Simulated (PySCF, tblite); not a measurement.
# C₅H₈F₂P+: geometry, infrared bands and NMR shifts

What infrared bands and NMR shifts should C₅H₈F₂P+ (`C[P@H+]1CCC(F)=C1F`) show?

Programs: tblite 0.8.0 and PySCF 2.14.0, with density-fitted response routines of our own. Each step states its level of theory. These are calculated values for one molecule in the gas phase, unless marked as measured. Atoms are numbered from 0 throughout.

## 1. The starting structure

16 atoms, charge 1, multiplicity 1; geometry from: force field or distance geometry start.

Bonds of the start (Å): C0–P1 1.79, P1–C2 1.83, C2–C3 1.51, C3–C4 1.45, C4–F5 1.39, C4–C6 1.32, C6–F7 1.35, C6–P1 1.81, C0–H8 1.11, C0–H9 1.10, C0–H10 1.11, P1–H11 1.40, C2–H12 1.08, C2–H13 1.10, C3–H14 1.14, C3–H15 1.11.

## 2. Optimising the geometry with GFN2-xTB

What the job is given:

```
{"job": {"kind": "relax", "xc": "GFN2-xTB", "basis": "xTB"}, "charge": 1, "multiplicity": 1}
C      2.211200    -0.075400    -0.610500
P      0.765500    -0.257100     0.434200
C     -0.278800     1.240600     0.299100
C     -1.612000     0.554500     0.478900
C     -1.637400    -0.760200    -0.137000
F     -2.806200    -1.353800    -0.603500
C     -0.474000    -1.369500    -0.273800
F     -0.226900    -2.585100    -0.814600
H      2.005400    -0.565500    -1.586600
H      3.118200    -0.534300    -0.197900
H      2.369800     1.007600    -0.810300
H      1.045800    -0.550100     1.772200
H     -0.107000     1.622500    -0.700000
H     -0.049600     1.960800     1.099600
H     -1.895700     0.511800     1.584800
H     -2.436000     1.162000     0.054100
```

Command:

```
$ OMP_NUM_THREADS=1 python probes_run.py task.json out
```

One launch serves the whole session: the jobs run in the order shown.

**Question.** This job is followed by: GFN2-xTB harmonic vibrations, gas phase; GIAO PBE0/pcSseg-1 NMR shielding, non-relativistic, gas phase. Predict these results of the whole session: strongest single infrared mode (GFN2-xTB); zero-point energy (GFN2-xTB); 13C shifts against TMS (PBE0/pcSseg-1); 1H shifts against TMS (PBE0/pcSseg-1, means over atoms taken as alike); 31P shifts against H3PO4 (PBE0/pcSseg-1); 19F shifts against CFCl3 (PBE0/pcSseg-1).

As calculated:

| quantity | value |
| --- | --- |
| strongest single infrared mode (GFN2-xTB) | 1675 cm⁻¹, 226 km/mol |
| zero-point energy (GFN2-xTB) | 73.2 kcal/mol |
| 13C shifts against TMS (PBE0/pcSseg-1) | 171.6, 131.3, 28.4, 13.5, 8.9 ppm |
| 1H shifts against TMS (PBE0/pcSseg-1, means over atoms taken as alike) | 6.96, 3.46, 3.41, 2.96, 2.72, 2.58 ppm |
| 31P shifts against H3PO4 (PBE0/pcSseg-1) | -9.6 ppm |
| 19F shifts against CFCl3 (PBE0/pcSseg-1) | -76.5, -173.1 ppm |

In words: Over 117 steps the energy fell by 0.568 eV; of the close pairs, C4–F5 changed most, 1.391 to 1.312 Å. All 42 modes are real, so the xTB geometry is a minimum. The strongest single mode, at 1675 cm⁻¹, moves mainly C4 and C6. Unscaled tight-binding wavenumbers are off by several per cent, some by more. Its intensities can rank the bands wrongly. At PBE0/pcSseg-1: The widest tensor belongs to F5: span 341 ppm, with a paramagnetic part of -221 ppm.

Wall-clock times with 16 atoms in the input: PBE0/pcSseg-1 NMR shielding in PySCF, 41 s, on one thread of Arm Neoverse N1. The times give a sense of scale. The hosts were shared, so the times are rough.
